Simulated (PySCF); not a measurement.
**GaPH6 (SMILES [PH3+][GaH3-]): levels of theory compared**

Aim: a comparison of 4 runs (PBE0/STO-3G, PBE0/def2-SVP, PBE0/def2-TZVP, PBE0/def2-TZVPP) of GaPH6. Input form: a Python script.

Program for the calculation: PySCF 2.14.0.

**1. The structure to begin with**

The species is GaPH6 (8 atoms), meant as a singlet with charge 0. SMILES: `[PH3+][GaH3-]`. The shape is that of a PBE0-D4/def2-TZVP optimisation.

Bond lengths: P1–Ga2 2.522 Å, P1–H3 1.410 Å, P1–H4 1.410 Å, P1–H5 1.410 Å, Ga2–H6 1.576 Å, Ga2–H7 1.576 Å, Ga2–H8 1.576 Å. Some angles: P1–Ga2–H6 96.7°, P1–Ga2–H7 96.7°, P1–Ga2–H8 96.7°, Ga2–P1–H3 119.2°, Ga2–P1–H4 119.3°, Ga2–P1–H5 119.2°, H6–Ga2–H7 118.6°, H6–Ga2–H8 118.6°, H7–Ga2–H8 118.7°, H3–P1–H4 98.2°.

**2. The charge distribution at PBE0/STO-3G (run 1)**

Input file calc.py:

```python
import numpy
from pyscf import gto, scf, dft, lo

mol = gto.M(
    atom='''
P       -0.528400       0.017100      -0.933000
Ga       0.741900      -0.040500       1.245000
H       -1.936300       0.093600      -0.905600
H       -0.402500      -1.061200      -1.833000
H       -0.287000       1.067800      -1.842000
H        0.233500       1.347500       1.792500
H        2.184400      -0.121500       0.614700
H        0.086600      -1.360000       1.805700
''',
    verbose=4,
    basis='sto-3g',
    max_memory=1860,
    charge=0,
)

mf = dft.RKS(mol)
mf.xc = 'pbe0'
mf.grids.level = 4
mf.conv_tol = 1e-10
mf.kernel()
if not mf.converged:
    mf = mf.newton().run(mf.mo_coeff, mf.mo_occ)

e_final = mf.e_tot
print(f'total energy: {e_final:.8f} hartree')
mf.analyze()
quad = mf.quad_moment()
occ = mf.mo_coeff[:, mf.mo_occ > 0]
iaos = lo.vec_lowdin(lo.iao.iao(mol, occ), mf.get_ovlp())
c = iaos.T @ mf.get_ovlp() @ occ
pop_iao, q_iao = scf.hf.mulliken_pop(lo.iao.reference_mol(mol), (c * mf.mo_occ[mf.mo_occ > 0]) @ c.T, numpy.eye(c.shape[0]), verbose=0)
print('IAO charges', numpy.round(q_iao, 4))
```

Run with:

```sh
$ OMP_NUM_THREADS=1 python calc.py
```

What it wrote:

```text
PySCF version 2.14.0

[... 85 lines left out ...]
Two-electron Energy =                 1061.688453671608158
[... 7 lines left out ...]
MO #4   energy= -40.4000966375541  occ= 2
[... 5 lines left out ...]
MO #10  energy= -4.57599796160426  occ= 2
[... 5 lines left out ...]
MO #16  energy= -0.42322453371258  occ= 2
[... 5 lines left out ...]
MO #22  energy= -0.0151043078365405 occ= 2
[... 5 lines left out ...]
MO #28  energy= 0.206320612440817  occ= 0
[... 49 lines left out ...]
Dipole moment(X, Y, Z, Debye): -3.10991,  0.14175, -5.33099
[... 2 lines left out ...]
IAO charges [ 0.3308  0.2586  0.0072  0.0072  0.0072 -0.2036 -0.2037 -0.2037]
```

It took 6 s on 1 thread of Intel Xeon Platinum 8375C at 2.90GHz (Ice Lake), shared host; peak memory 0.25 GiB.

Atomic charges (e):

| atom | Mulliken | IAO |
| --- | --- | --- |
| P1 | +0.400 | +0.331 |
| Ga2 | -0.175 | +0.259 |
| H3 | -0.010 | +0.007 |
| H4 | -0.010 | +0.007 |
| H5 | -0.010 | +0.007 |
| H6 | -0.065 | -0.204 |
| H7 | -0.065 | -0.204 |
| H8 | -0.065 | -0.204 |

**3. Energy and one-electron properties at PBE0/def2-SVP (run 2)**

Input file calc.py:

```python
# [PH3+][GaH3-]
import numpy
from pyscf import gto, scf, dft, lo

mol = gto.Mole()
mol.atom = [
    ('P', (-0.528400, 0.017100, -0.933000)),
    ('Ga', (0.741900, -0.040500, 1.245000)),
    ('H', (-1.936300, 0.093600, -0.905600)),
    ('H', (-0.402500, -1.061200, -1.833000)),
    ('H', (-0.287000, 1.067800, -1.842000)),
    ('H', (0.233500, 1.347500, 1.792500)),
    ('H', (2.184400, -0.121500, 0.614700)),
    ('H', (0.086600, -1.360000, 1.805700)),
]
mol.verbose = 4
mol.basis = 'def2-svp'
mol.max_memory = 1860
mol.build()

myscf = dft.RKS(mol, xc='pbe0')
myscf.conv_tol = 1e-10
myscf.grids.level = 4
myscf.kernel()
if not myscf.converged:
    myscf = myscf.newton().run(myscf.mo_coeff, myscf.mo_occ)

etot = myscf.e_tot
print('E = %.10f Eh' % etot)
dip = myscf.dip_moment()
pop, q = myscf.mulliken_pop()
quad = myscf.quad_moment()
occ = myscf.mo_coeff[:, myscf.mo_occ > 0]
iaos = lo.vec_lowdin(lo.iao.iao(mol, occ), myscf.get_ovlp())
c = iaos.T @ myscf.get_ovlp() @ occ
pop_iao, q_iao = scf.hf.mulliken_pop(lo.iao.reference_mol(mol), (c * myscf.mo_occ[myscf.mo_occ > 0]) @ c.T, numpy.eye(c.shape[0]), verbose=0)
print('IAO charges', numpy.round(q_iao, 4))
```

Run with:

```sh
$ OMP_NUM_THREADS=1 python calc.py
```

What it wrote:

```text
PySCF version 2.14.0

[... 73 lines left out ...]
converged SCF energy = -2269.03165785154
[... 1 line left out ...]
Dipole moment(X, Y, Z, Debye): -2.12623,  0.09686, -3.64478
[... 92 lines left out ...]
IAO charges [ 0.2963  0.0836  0.0155  0.0155  0.0155 -0.1421 -0.1421 -0.1421]
```

It took 10 s on 1 thread of Intel Xeon Platinum 8375C at 2.90GHz (Ice Lake), shared host; peak memory 0.4 GiB.

Atomic charges (e):

| atom | Mulliken | IAO |
| --- | --- | --- |
| P1 | +0.070 | +0.296 |
| Ga2 | +0.131 | +0.084 |
| H3 | +0.051 | +0.015 |
| H4 | +0.051 | +0.015 |
| H5 | +0.051 | +0.015 |
| H6 | -0.118 | -0.142 |
| H7 | -0.118 | -0.142 |
| H8 | -0.118 | -0.142 |

Run 3 isn't shown in full; the table further down has it.

**4. The charge distribution at PBE0/def2-TZVPP (run 4)**

Input file job.py:

```python
# [PH3+][GaH3-]
import numpy
from pyscf import gto, scf, dft, lo

system = gto.Mole()
system.atom = '''
P   -0.528400   0.017100  -0.933000
Ga   0.741900  -0.040500   1.245000
H   -1.936300   0.093600  -0.905600
H   -0.402500  -1.061200  -1.833000
H   -0.287000   1.067800  -1.842000
H    0.233500   1.347500   1.792500
H    2.184400  -0.121500   0.614700
H    0.086600  -1.360000   1.805700
'''
system.basis = 'def2-tzvpp'
system.spin = 0
system.verbose = 3
system.charge = 0
system.max_memory = 1860
system.build()

mf = dft.RKS(system, xc='pbe0')
mf.grids.level = 4
mf.conv_tol = 1e-10
mf.kernel()
if not mf.converged:
    mf = mf.newton().run(mf.mo_coeff, mf.mo_occ)

e_tot = mf.e_tot
print('E(%s) = %.9f' % ('PBE0', e_tot))
dip = mf.dip_moment()
pop, q = mf.mulliken_pop()
quad = mf.quad_moment()
occ = mf.mo_coeff[:, mf.mo_occ > 0]
iaos = lo.vec_lowdin(lo.iao.iao(system, occ), mf.get_ovlp())
c = iaos.T @ mf.get_ovlp() @ occ
pop_iao, q_iao = scf.hf.mulliken_pop(lo.iao.reference_mol(system), (c * mf.mo_occ[mf.mo_occ > 0]) @ c.T, numpy.eye(c.shape[0]), verbose=0)
print('IAO charges', numpy.round(q_iao, 4))
```

Run with:

```sh
$ OMP_NUM_THREADS=1 python job.py
```

What it wrote:

```text
converged SCF energy = -2269.40088326284
[... 1 line left out ...]
Dipole moment(X, Y, Z, Debye): -1.98439,  0.09025, -3.40185
[... 186 lines left out ...]
IAO charges [ 0.3011  0.089   0.0125  0.0125  0.0125 -0.1425 -0.1426 -0.1426]
```

Run time: 26 s. Hardware: 1 thread of Intel Xeon Platinum 8375C at 2.90GHz (Ice Lake), shared host; peak memory 1.5 GiB.

Atomic charges (e):

| atom | Mulliken | IAO |
| --- | --- | --- |
| P1 | -0.002 | +0.301 |
| Ga2 | +0.059 | +0.089 |
| H3 | +0.073 | +0.013 |
| H4 | +0.073 | +0.013 |
| H5 | +0.073 | +0.013 |
| H6 | -0.093 | -0.142 |
| H7 | -0.093 | -0.143 |
| H8 | -0.093 | -0.143 |

**5. All runs side by side**

| run | level | energy (Eh) | dipole moment (D) | HOMO energy (eV) | LUMO energy (eV) | wall time |
| --- | --- | --- | --- | --- | --- | --- |
| 1 | PBE0/STO-3G | -2242.944975 | 6.17 | -0.08 | 4.06 | 6 s |
| 2 | PBE0/def2-SVP | -2269.031658 | 4.22 | -7.79 | 0.18 | 10 s |
| 3 | PBE0/def2-TZVP | -2269.399447 | 3.94 | -7.87 | -0.07 | 16 s |
| 4 | PBE0/def2-TZVPP | -2269.400883 | 3.94 | -7.87 | -0.08 | 26 s |

Convergence of the total energy of singlet GaPH6 with the basis set, against the last point:

| basis set | from the last (mEh) | wall time |
| --- | --- | --- |
| STO-3G | +26455.908 | 6 s |
| def2-SVP | +369.225 | 10 s |
| def2-TZVP | +1.436 | 16 s |
| def2-TZVPP | +0.000 | 26 s |

Convergence of the dipole moment of singlet GaPH6 with the basis set, against the last point:

| basis set | from the last (D) | wall time |
| --- | --- | --- |
| STO-3G | +2.2341 | 6 s |
| def2-SVP | +0.2814 | 10 s |
| def2-TZVP | +0.0022 | 16 s |
| def2-TZVPP | +0.0000 | 26 s |

**6. What came out**

| quantity | value |
| --- | --- |
| run 4: total energy | -2269.40088 Eh |
| run 4: dipole moment | 3.94 D |
| run 4: HOMO energy | -7.87 eV |
| run 4: LUMO energy | -0.08 eV |
| run 4: HOMO–LUMO gap | 7.79 eV |

In words: For the total energy of singlet GaPH6 to stay within 10 mEh of the last point, def2-TZVP is the first point of the series from which all later ones do (16 s against 26 s). For the total energy of singlet GaPH6 to stay within 2 mEh of the last point, def2-TZVP is the first point of the series from which all later ones do (16 s against 26 s). For the dipole moment of singlet GaPH6 to stay within 0.1 D of the last point, def2-TZVP is the first point of the series from which all later ones do (16 s against 26 s). For the dipole moment of singlet GaPH6 to stay within 0.02 D of the last point, def2-TZVP is the first point of the series from which all later ones do (16 s against 26 s). The dipole moment (its size) runs from 3.94 D (PBE0/def2-TZVPP) to 6.17 D (PBE0/STO-3G). The HOMO–LUMO gap runs from 4.15 eV (PBE0/STO-3G) to 7.97 eV (PBE0/def2-SVP). In run 1 the basis is minimal, so the values are rough. All runs together took 59 s, the longest 26 s.
